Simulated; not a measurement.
Consider vertical energies of changing the electron count of CH₃Cl₂Si, SMILES [CH2][SiH](Cl)Cl (unnamed code's Python interface).

The script reads `ch3cl2si.xyz`:
```text
7

C    -0.63070    0.82230    0.19330
Si    0.47510   -0.49850    0.05580
Cl    1.45130   -0.16330   -1.69630
Cl   -0.61150   -2.13110   -0.22840
H    -1.37960    1.03980   -0.63770
H    -0.66810    1.51600    1.05520
H     1.42480   -0.65310    1.21240
```

`ip.py`
```python
import dft as az


def total_energy(molecule, charge=0, unpaired=0):
    calc = molecule.calculation().basis(gaussian="def2-SVPD").functional("r2scan0")
    if charge:
        calc = calc.charge(charge)
    if unpaired:
        calc = calc.spin("collinear", total=unpaired)
    return calc.run(threads=1, pin="off").report["free_energy_ev"]


def main() -> None:
    ch3cl2si = az.Crystal.molecule_from_extxyz("ch3cl2si.xyz")

    parent = total_energy(ch3cl2si, 0, 1)
    cation = total_energy(ch3cl2si, 1, 0)
    print(f"E(N)   = {parent:.5f} eV")
    print(f"E(N-1) = {cation:.5f} eV  (0 unpaired)")
    print(f"vertical ionisation energy {cation - parent:.3f} eV")
    anion = total_energy(ch3cl2si, -1, 0)
    print(f"E(N+1) = {anion:.5f} eV  (0 unpaired)")
    print(f"vertical electron affinity {parent - anion:.3f} eV" + ("" if anion < parent else " (unbound in this basis)"))
    print(f"fundamental gap IP - EA = {cation + anion - 2 * parent:.3f} eV")


if __name__ == "__main__":
    main()
```

What does it cost to change the electron count at this fixed geometry?

At this unrelaxed geometry removing an electron costs 10.04 eV and adding one releases 1.14 eV.

The run itself:

```console
$ python ip.py
E(N)   = -33996.00339 eV
E(N-1) = -33985.96503 eV  (0 unpaired)
vertical ionisation energy 10.038 eV
E(N+1) = -33997.14039 eV  (0 unpaired)
vertical electron affinity 1.137 eV
fundamental gap IP - EA = 8.901 eV
```

Reading the output:
- Total energies depend on the basis set; only differences at equal settings carry meaning.
- The geometry is a force-field or estimated start, not a minimum of this method, and the basis set is short of its limit. All parts are taken at fixed geometry, without zero-point energy. At an unrelaxed start these energies can be a whole eV from those at the minimum, and a small affinity can change sign.
- The species is open-shell (spin multiplicity 2).
- Only the spin states typed were run; another state of an ion can lie lower, by up to an eV or two.
- The whole script took 33 s on 1 thread of Arm Neoverse V1, on a shared host, peak memory 0.48 GiB.

(Lines on the test bed's own set-up are left out of the output.)
